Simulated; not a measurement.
# Pd2Pt: a trial structure relaxed, part 3 of 4

Aim: relax Pd2Pt from this start, fluorite type (Fm-3m, No. 225), and see where it ends.

DFT PBE, scalar-relativistic, plane waves, PAW. Earlier steps stand in the parts before.

### 4 Full relaxation (candidate A)

input.yaml

```yaml
crystal:
  lattice:
    - [0.0, 3.032526122, 3.032526122]
    - [3.032526122, 0.0, 3.032526122]
    - [3.032526122, 3.032526122, 0.0]
  atoms:
    - { symbol: Pd, position: [0.25, 0.25, 0.25] }
    - { symbol: Pd, position: [0.75, 0.75, 0.75] }
    - { symbol: Pt, position: [0.0, 0.0, 0.0] }
basis:
  ecutwfc: 420
kpoints:
  mp_grid: { grid: [14, 14, 14] }
hamiltonian:
  xc: pbe
scf:
  occupations: { method: gaussian, width: 0.1 }
output:
  forces: true
  stress: true
  eigenvalues: true
relax:
  adjacent_minimum: "off"
  f_tol: 0.01
  max_steps: 80
  cell: { stress_tol: 0.05 }
```

Run with:

```
$ dft run input.yaml --threads 1 --pin off --max-ram 2560MiB --backend cpu --events-out ev --progress --plain --runs-dir out
```

Log:

```text
Warning: RAYON_NUM_THREADS=1 ignored (pool sized by the plan → 1); use --threads N
Engine: dft, aarch64-unknown-linux-gnu
Pseudopotentials: kind: paw
Pseudopotential: Pd, paw, valence charge 18, recommended cutoff 420 eV (normal), Pd.paw
Pseudopotential: Pt, paw, valence charge 18, recommended cutoff 420 eV (normal), Pt.paw
Functional definition: PBE
  parameter kappa = 0.804
  parameter beta = 0.06672455060314922
  exchange = pbe_x(kappa = kappa, mu = beta*pi^2/3)
  correlation = pbe_c(beta = beta)
Crystal: 3 atoms, lattice volume = 55.776 Å³
Basis set: ecut = 420 eV, 1067 PW (Γ), exchange–correlation on 60×60×60 points (8 copies of the dense FFT grid, shifted against one another)
Bands: 33, of which v1, the nominal top of the filled ones, is band 27 counted from 1 (26 counted from 0)
Symmetry: 48 space group operations
Space group: Fm-3m (ITA 225), of the structure as read, at distance tolerance 3.8e-5 Å
k-points: 104 of 2744
Non-local potential: Pd, projectors of the file, l = 0: 2, l = 1: 2, l = 2: 2, l = 3: 1
Non-local potential: Pt, projectors of the file, l = 0: 3, l = 1: 2, l = 2: 2, l = 3: 1
PAW form: soft (Blöchl's): semilocal exchange-correlation on the pseudo side does not see the compensation charge
PAW one-centre angular grid: Pd, 590 points (default); XC on 64 Gauss nodes
PAW one-centre angular grid: Pt, 590 points (default); XC on 64 Gauss nodes
Initial density: superposition of atomic densities (neutral atoms: chi_scale 0, normalization atom), corrected by the library's trained network
Initial wavefunctions: pseudopotential atomic-orbital guess
Functional: x = pbe(κ = 0.804, μ = 0.2195149727645171), c = pbe(β = 0.06672455060314922)
SCF iter   1: F=—  HF=-26467.497263 eV  |F-HF|=—  |Δ(HF+E_count)|=         —  Δρ=4.66e-3  dr2=1.28e-2  ethr=1.77e-3  ⟨swp⟩=5.7  Hψ=13384  notcnv=0  defer=34
preconditioner: auto → LDOS  [metal: Δε(μ)=0.002 eV  Ē_g=7.969 eV  σ=0.100 eV  W_gap=0.01  n_scr=14 (ndim 8)  ℏωp=27.2 eV  f_vac=0.055  D(μ)=6.61/eV (n_scr^D=88)  β→1.0]
SCF iter   2: F=—  HF=-26467.498838 eV  |F-HF|=—  |Δ(HF+E_count)|=   1.57e-3  Δρ=1.75e-3  dr2=2.91e-3  ethr=2.37e-5  ⟨swp⟩=2.0  Hψ=5871  notcnv=0  defer=82
SCF iter   3: F=—  HF=-26467.498806 eV  |F-HF|=—  |Δ(HF+E_count)|=   3.14e-5  Δρ=1.72e-3  dr2=2.03e-3  ethr=5.39e-6  ⟨swp⟩=2.6  Hψ=5595  notcnv=0  defer=82
SCF iter   4: F=—  HF=-26467.498509 eV  |F-HF|=—  |Δ(HF+E_count)|=   2.97e-4  Δρ=6.80e-4  dr2=4.02e-4  ethr=3.76e-6  ⟨swp⟩=2.6  Hψ=5483  notcnv=0  defer=82
SCF iter   5: F=—  HF=-26467.498459 eV  |F-HF|=—  |Δ(HF+E_count)|=   5.03e-5  Δρ=1.11e-4  dr2=9.59e-6  ethr=7.45e-7  ⟨swp⟩=2.2  Hψ=4969  notcnv=0  defer=82
SCF iter   6: F=—  HF=-26467.498462 eV  |F-HF|=—  |Δ(HF+E_count)|=   2.85e-6  Δρ=2.74e-5  dr2=6.34e-7  ethr=1.78e-8  ⟨swp⟩=2.0  Hψ=4789  notcnv=0  defer=82
SCF iter   7: F=-26467.498462 eV  HF=-26467.498462 eV  |F-HF|=4.41e-9  |Δ(HF+E_count)|=   4.25e-7  Δρ=3.63e-6  dr2=8.88e-9  ethr=1.85e-10  ⟨swp⟩=8.9  Hψ=13722  notcnv=0
SCF 1 converged in 7 iterations: F = -26467.498462 eV  dr2 = 8.88e-9
relax step   1: F+E_penalty+E_count = -26467.49846239 eV  Δ(F+E_penalty+E_count) = +0.000e0 eV  max|allowed force component| = 1.542e-17 eV/Å  Δτ_max = 0.0000 Å  P = +0.220 GPa  Ω = 55.776 Å³  (7 SCF iters, dr2 threshold 1.00e-7 eV, accepted)
Crystal: 3 atoms, lattice volume = 55.937 Å³
Initial density: handed on by an earlier stage of this run
Initial wavefunctions: those handed on with the density
iter 1 solved again at ethr=1.05e-7 eV; its pass at ethr=3.10e-3 eV (dr2=5.67e-5 eV) is discarded
SCF iter   1: F=—  HF=-26467.498432 eV  |F-HF|=—  |Δ(HF+E_count)|=         —  Δρ=3.21e-4  dr2=7.57e-5  ethr=1.05e-7  ⟨swp⟩=2.0  Hψ=14480  notcnv=0
preconditioner: auto → LDOS  [metal: Δε(μ)=0.003 eV  Ē_g=7.939 eV  σ=0.100 eV  W_gap=0.01  n_scr=14 (ndim 8)  ℏωp=27.2 eV  f_vac=0.055  D(μ)=6.60/eV (n_scr^D=88)  β→1.0]
SCF iter   2: F=—  HF=-26467.498422 eV  |F-HF|=—  |Δ(HF+E_count)|=   1.02e-5  Δρ=1.82e-4  dr2=2.15e-5  ethr=1.05e-7  ⟨swp⟩=2.0  Hψ=4979  notcnv=0
SCF iter   3: F=—  HF=-26467.498421 eV  |F-HF|=—  |Δ(HF+E_count)|=   1.32e-6  Δρ=1.29e-4  dr2=1.29e-5  ethr=3.98e-8  ⟨swp⟩=2.0  Hψ=5028  notcnv=0
SCF iter   4: F=—  HF=-26467.498419 eV  |F-HF|=—  |Δ(HF+E_count)|=   1.60e-6  Δρ=6.22e-5  dr2=3.93e-6  ethr=2.38e-8  ⟨swp⟩=1.0  Hψ=3432  notcnv=0
SCF iter   5: F=—  HF=-26467.498419 eV  |F-HF|=—  |Δ(HF+E_count)|=   5.09e-7  Δρ=1.69e-5  dr2=2.87e-7  ethr=7.28e-9  ⟨swp⟩=1.0  Hψ=3435  notcnv=0
SCF iter   6: F=-26467.498419 eV  HF=-26467.498419 eV  |F-HF|=6.40e-10  |Δ(HF+E_count)|=   3.24e-8  Δρ=1.65e-6  dr2=1.43e-9  ethr=2.23e-10  ⟨swp⟩=4.0  Hψ=10839  notcnv=0
SCF 2 converged in 6 iterations: F = -26467.498419 eV  dr2 = 1.43e-9
relax step   2: F+E_penalty+E_count = -26467.49841859 eV  Δ(F+E_penalty+E_count) = +4.381e-5 eV  max|allowed force component| = 2.174e-16 eV/Å  Δτ_max = 0.0000 Å  P = -0.185 GPa  Ω = 55.937 Å³  energy of the carried Pulay correction = -6.083e-5 eV  (6 SCF iters, dr2 threshold 1.21e-7 eV, accepted)
Crystal: 3 atoms, lattice volume = 55.863 Å³
iter 1 solved again at ethr=2.18e-8 eV; its pass at ethr=3.10e-3 eV (dr2=1.18e-5 eV) is discarded
SCF iter   1: F=—  HF=-26467.498493 eV  |F-HF|=—  |Δ(HF+E_count)|=         —  Δρ=1.47e-4  dr2=1.57e-5  ethr=2.18e-8  ⟨swp⟩=2.0  Hψ=14481  notcnv=0
preconditioner: auto → LDOS  [metal: Δε(μ)=0.000 eV  Ē_g=7.946 eV  σ=0.100 eV  W_gap=0.00  n_scr=14 (ndim 8)  ℏωp=27.2 eV  f_vac=0.055  D(μ)=6.59/eV (n_scr^D=88)  β→1.0]
SCF iter   2: F=—  HF=-26467.498490 eV  |F-HF|=—  |Δ(HF+E_count)|=   2.70e-6  Δρ=8.31e-5  dr2=4.43e-6  ethr=2.18e-8  ⟨swp⟩=2.0  Hψ=4980  notcnv=0
SCF iter   3: F=—  HF=-26467.498490 eV  |F-HF|=—  |Δ(HF+E_count)|=   2.86e-7  Δρ=5.85e-5  dr2=2.62e-6  ethr=8.20e-9  ⟨swp⟩=2.0  Hψ=5108  notcnv=0
SCF iter   4: F=—  HF=-26467.498489 eV  |F-HF|=—  |Δ(HF+E_count)|=   3.22e-7  Δρ=2.87e-5  dr2=8.30e-7  ethr=4.86e-9  ⟨swp⟩=1.0  Hψ=3432  notcnv=0
SCF iter   5: F=-26467.498489 eV  HF=-26467.498489 eV  |F-HF|=5.50e-8  |Δ(HF+E_count)|=   1.07e-7  Δρ=7.65e-6  dr2=5.95e-8  ethr=1.58e-10  ⟨swp⟩=3.0  Hψ=11695  notcnv=0
SCF 3 converged in 5 iterations: F = -26467.498489 eV  dr2 = 5.95e-8
relax step   3: F+E_penalty+E_count = -26467.49848906 eV  Δ(F+E_penalty+E_count) = -7.047e-5 eV  max|allowed force component| = 1.974e-16 eV/Å  Δτ_max = 0.0000 Å  P = -0.001 GPa  Ω = 55.863 Å³  energy of the carried Pulay correction = -3.303e-5 eV  (5 SCF iters, dr2 threshold 8.51e-8 eV, accepted)
Initial wavefunctions: pseudopotential atomic-orbital guess (no wavefunctions were taken with the density)
iter 1 solved again at ethr=2.32e-8 eV; its pass at ethr=3.10e-3 eV (dr2=1.25e-5 eV) is discarded
SCF iter   1: F=—  HF=-26467.498495 eV  |F-HF|=—  |Δ(HF+E_count)|=         —  Δρ=5.42e-5  dr2=9.33e-8  ethr=2.32e-8  ⟨swp⟩=3.8  Hψ=23130  notcnv=0
preconditioner: auto → LDOS  [metal: Δε(μ)=0.001 eV  Ē_g=7.947 eV  σ=0.100 eV  W_gap=0.00  n_scr=14 (ndim 8)  ℏωp=27.2 eV  f_vac=0.055  D(μ)=6.59/eV (n_scr^D=88)  β→1.0]
SCF iter   2: F=—  HF=-26467.498518 eV  |F-HF|=—  |Δ(HF+E_count)|=   2.29e-5  Δρ=4.72e-6  dr2=2.29e-8  ethr=1.73e-10  ⟨swp⟩=1.9  Hψ=4651  notcnv=0
SCF iter   3: F=—  HF=-26467.498518 eV  |F-HF|=—  |Δ(HF+E_count)|=   1.36e-9  Δρ=4.05e-6  dr2=1.28e-8  ethr=4.25e-11  ⟨swp⟩=2.1  Hψ=4970  notcnv=0
SCF iter   4: F=—  HF=-26467.498518 eV  |F-HF|=—  |Δ(HF+E_count)|=   3.93e-9  Δρ=2.37e-6  dr2=4.52e-9  ethr=2.38e-11  ⟨swp⟩=2.8  Hψ=5918  notcnv=0
SCF iter   5: F=-26467.498518 eV  HF=-26467.498518 eV  |F-HF|=2.91e-11  |Δ(HF+E_count)|=   1.90e-9  Δρ=1.18e-7  dr2=2.86e-12  ethr=1.00e-12  ⟨swp⟩=4.8  Hψ=18270  notcnv=0
SCF 4 converged in 5 iterations: F = -26467.498518 eV  dr2 = 2.86e-12
relax step   4: F+E_penalty+E_count = -26467.49851788 eV  Δ(F+E_penalty+E_count) = -2.882e-5 eV  max|allowed force component| = 1.573e-16 eV/Å  Δτ_max = 0.0000 Å  P = -0.001 GPa  Ω = 55.863 Å³  stress off target by 1.33e-3 GPa  SCF on the basis re-selected at this cell (its energy is not comparable with the rows above)  (5 SCF iters)
basis re-selected at this cell: Δ(F+E_penalty+E_count) = -2.882e-5 eV, ΔP = -0.001 GPa vs the last step (what re-selecting the basis moved, of the pressure what is left beyond the Pulay correction that the steps carried, after the strain that the cell walked since its last selection, with what the two solves' SCF thresholds leave and, on support functions, any second-order correction that the steps lacked; it is no measure of the basis error at this ecutwfc). This SCF's stress stands 1.33e-3 GPa from its target on what of the cell is left free (relax.cell.stress_tol is 5.00e-2 GPa) and its largest allowed force component is 1.57e-16 eV/Å (relax.f_tol is 1.00e-2 eV/Å): within both
SCF converged after 5 iterations
Free energy (F): -26467.498518 eV
Harris-Foulkes:  -26467.498518 eV  (|F-HF|=2.91e-11)
Internal energy: -26467.465569 eV  (E = F + TS)
E sigma→0 (E₀):  -26467.482043 eV
Entropy (-TS):   -0.032949 eV (-10.983 meV/atom)
Fermi energy:    15.607632 eV
--- Per-component energies (eV) ---
  E_band       = -675.958352
  E_kinetic    = 1663.012152
  E_local      = -6407.755059  (includes V_loc(G=0)·N_el)
  E_nonlocal   = 635.160039
  E_hartree    = 2552.802355
  E_xc         = -596.987701
  E_vxc        = -723.045560  (∫ρ·V_xc dr)
  E_paw        = -16955.222638  (= ΣΔE_a)
  E_vpaw       = -948.935301  (= ΣTr[D̂ρ^β])
  E_aug_tail   = 0.000591  (compensation charges beyond the density's cutoff)
  E_ewald      = -7358.475307
  E_smearing   = -0.032949  (= −TS)
  E_closure    = 0.000000  (closes the sum)
  Σ components = -26467.498518   (vs F -26467.498518, Δ=0.00e0)
--- Forces (eV/Å), atoms counted from 1 ---
  atom   1  Pd     0.00000000     0.00000000     0.00000000
  atom   2  Pd    -0.00000000    -0.00000000    -0.00000000
  atom   3  Pt    -0.00000000     0.00000000    -0.00000000
  max |Σ_I F_I| component: 5.55e-17 eV/Å
--- Stress (GPa, compression-positive) ---
       -0.001333       0.000000      -0.000000
        0.000000      -0.001333       0.000000
       -0.000000       0.000000      -0.001333
  P = ⅓ Tr σ = -0.0013 GPa (-0.013 kbar)
--- Band table (eV; the first three rows and the last of 104) ---
  k-point 0: bands = ["-82.3469", "-68.3746", "-68.3610", "-36.5796", "-36.5796", "-36.5796", "-34.1296", "-34.1296", "-34.1296", "-34.0590", "-34.0590", "-34.0590", "8.8408", "10.9767", "10.9767", "12.0171", "12.0171", "12.0171", "12.2965", "12.2965", "12.2965", "15.1051", "15.1051", "15.1051", "15.1321", "15.1321", "15.1412", "15.1412", "24.3226", "25.3255", "25.3255", "25.3255", "25.8462"]
  k-point 1: bands = ["-82.3469", "-68.3744", "-68.3612", "-36.5798", "-36.5798", "-36.5796", "-34.1287", "-34.1287", "-34.1281", "-34.0607", "-34.0597", "-34.0597", "8.9104", "11.0062", "11.0062", "11.8919", "11.9641", "11.9641", "12.3617", "12.3617", "12.4434", "14.9421", "14.9421", "15.0086", "15.1250", "15.1250", "15.2630", "15.2630", "23.8138", "24.5325", "24.9860", "24.9860", "26.0507"]
  k-point 2: bands = ["-82.3469", "-68.3739", "-68.3617", "-36.5803", "-36.5803", "-36.5794", "-34.1259", "-34.1259", "-34.1239", "-34.0655", "-34.0620", "-34.0620", "9.1138", "11.0933", "11.0933", "11.7210", "11.8657", "11.8657", "12.4957", "12.4957", "12.6807", "14.7255", "14.7255", "14.7434", "15.0848", "15.0848", "15.3791", "15.3791", "22.2524", "24.4498", "24.4498", "24.5084", "26.2421"]
  k-point 103: bands = ["-82.3468", "-68.3684", "-68.3674", "-36.5870", "-36.5811", "-36.5778", "-34.1398", "-34.1208", "-34.0965", "-34.0844", "-34.0607", "-34.0591", "11.0006", "11.0724", "11.1230", "11.5559", "11.6811", "12.8759", "13.0479", "13.0968", "13.1379", "13.6972", "14.0491", "14.3295", "15.0998", "15.3244", "16.0920", "16.3904", "17.4468", "17.5974", "17.6959", "26.4983", "26.5212"]
--- Relaxed structure (3 steps of the walk, 3 accepted, 1 SCFs on fresh bases) ---
  F+E_penalty+E_count = -26467.49851788 eV   max|allowed force component| = 1.573e-16 eV/Å   (the final SCF, on the basis selected at the relaxed cell)
  cell:  # Å, volume = 55.8631 Å³
    - [2.519820700642897e-34, 3.034112379812019, 3.034112379812019]
    - [3.034112379812019, 1.7515341363078587e-34, 3.034112379812019]
    - [3.034112379812019, 3.034112379812019, 4.58981558900673e-34]
  atoms:
    - { symbol: Pd, position: [0.25, 0.25, 0.25] }
    - { symbol: Pd, position: [0.75, 0.75, 0.75] }
    - { symbol: Pt, position: [-8.346594814209218e-35, 5.424735334994631e-35, 1.3054647635434233e-34] }
```

Run time: 40 s. Hardware: 1 thread of Arm Neoverse V1, shared host; peak memory 0.43 GiB.

Relaxation path:

| step | E - E(step 1) (eV/cell) | largest force component (eV/Å) | pressure (GPa) | volume (Å³) |
| --- | --- | --- | --- | --- |
| 1 | 0.0000 | 0.0000 | 0.22 | 55.78 |
| 2 | 0.0000 | 0.0000 | -0.18 | 55.94 |
| 3 | 0.0000 | 0.0000 | 0.00 | 55.86 |
| 4 | -0.0001 | 0.0000 | 0.00 | 55.86 |

Step 1 is the start. Step 4 repeats the geometry before it on a plane-wave basis chosen anew for that cell, so its energy need not be comparable with the rows above.

Lengths and angles in the start's conventional setting:

|  | before | after | change |
| --- | --- | --- | --- |
| a (Å) | 6.065 | 6.068 | +0.1 % |
| b (Å) | 6.065 | 6.068 | +0.1 % |
| c (Å) | 6.065 | 6.068 | +0.1 % |
| volume (Å³/atom) | 18.59 | 18.62 | +0.2 % |
| shortest distance (Å) | 2.626 | 2.628 | +0.1 % |
| space group (0.01 Å) | Fm-3m | Fm-3m | same |

The run keeps the 48 symmetry operations of the start, so it could not have lowered the symmetry.

### 5 Changing settings: dispersion d3bj, lower_state_search light

input.yaml, as its differences from that of step 4:

```diff
@@ -15,8 +15,10 @@
   xc: pbe
+  dispersion: d3bj
 scf:
   occupations: { method: gaussian, width: 0.1 }
+  lower_state_search: light
 output:
   forces: true
+  eigenvalues: true
   stress: true
-  eigenvalues: true
 relax:
```

Run with:

```
$ dft run input.yaml --threads 1 --pin off --max-ram 2560MiB --backend cpu --events-out ev --progress --plain --runs-dir out
```

Log, shortened:

```text
Warning: RAYON_NUM_THREADS=1 ignored (pool sized by the plan → 1); use --threads N
[...]
[... 4 set-up lines as earlier in the session ...]
[...]
Crystal: 3 atoms, lattice volume = 55.776 Å³
[...]
  cell:  # Å, volume = 53.9105 Å³
    - [1.0445512667435958e-33, 2.9983420967707946, 2.9983420967707946]
    - [2.9983420967707946, 5.859677837829928e-34, 2.9983420967707946]
    - [2.9983420967707946, 2.9983420967707946, -5.095372032895584e-35]
  atoms:
    - { symbol: Pd, position: [0.25, 0.25, 0.25] }
    - { symbol: Pd, position: [0.7499999999999999, 0.7499999999999999, 0.7499999999999999] }
    - { symbol: Pt, position: [3.67673979273252e-33, -3.6425044203439874e-33, -1.1040287389280421e-33] }
```

Wall time 55 s (1 thread of Arm Neoverse V1, shared host); peak memory 0.43 GiB.

| run | ending | energy change | pressure (GPa) | gap (eV) | force (eV/Å) | cycles | time |
| --- | --- | --- | --- | --- | --- | --- | --- |
| step 4 | converged | 0 | 0.0 | 0.00 | 0.00 | - | 40 s |
| variant | converged | -572.5 meV/atom (offset of the dispersion model) | 0.0 | 0.00 | 0.00 | - | 55 s |


### 6 Reference for the rattle test (candidate A)

input.yaml

```yaml
crystal:
  lattice:
    - [0.0, 3.0341123798, 3.0341123798]
    - [3.0341123798, 3.0341123798, 0.0]
    - [-3.0341123798, 6.0682247596, -3.0341123798]
  atoms:
    - { symbol: Pd, position: [0.375, 0.375, 0.875] }
    - { symbol: Pd, position: [0.875, 0.875, 0.375] }
    - { symbol: Pd, position: [0.125, 0.125, 0.625] }
    - { symbol: Pd, position: [0.625, 0.625, 0.125] }
    - { symbol: Pt, position: [0.0, 0.0, 1.0] }
    - { symbol: Pt, position: [0.5, 0.5, 0.5] }
basis:
  ecutwfc: 420
kpoints:
  mp_grid: { grid: [6, 6, 6] }
hamiltonian:
  xc: pbe
scf:
  occupations: { method: gaussian, width: 0.1 }
output:
  forces: true
  stress: true
  eigenvalues: true
```

Run with:

```
$ dft run input.yaml --threads 1 --pin off --max-ram 2560MiB --backend cpu --events-out ev --progress --plain --runs-dir out
```

Log, shortened:

```text
[...]
SCF converged after 8 iterations
Free energy (F): -52934.992652 eV
[...]
E sigma→0 (E₀):  -52934.956559 eV
Entropy (-TS):   -0.072185 eV (-12.031 meV/atom)
Fermi energy:    15.599108 eV
[...]
--- Forces (eV/Å), atoms counted from 1 ---
  atom   1  Pd    -0.01113000     0.01113000    -0.01113000
  atom   2  Pd    -0.01113000     0.01113000    -0.01113000
  atom   3  Pd     0.01113000    -0.01113000     0.01113000
  atom   4  Pd     0.01113000    -0.01113000     0.01113000
  atom   5  Pt    -0.00000000    -0.00000000    -0.00000000
  atom   6  Pt    -0.00000000     0.00000000     0.00000000
[...]
--- Stress (GPa, compression-positive) ---
       -0.024469       0.034441      -0.034441
        0.034441      -0.024469       0.034441
       -0.034441       0.034441      -0.024469
  P = ⅓ Tr σ = -0.0245 GPa (-0.245 kbar)
--- Band table (eV; the first three rows and the last of 32) ---
[...]
```

Run time: 16 s. Hardware: 1 thread of Arm Neoverse V1, shared host; peak memory 0.46 GiB.

The cell is 2 times the relaxed one, so that distortions of longer period can show.

(Continued in part 4 of 4.)
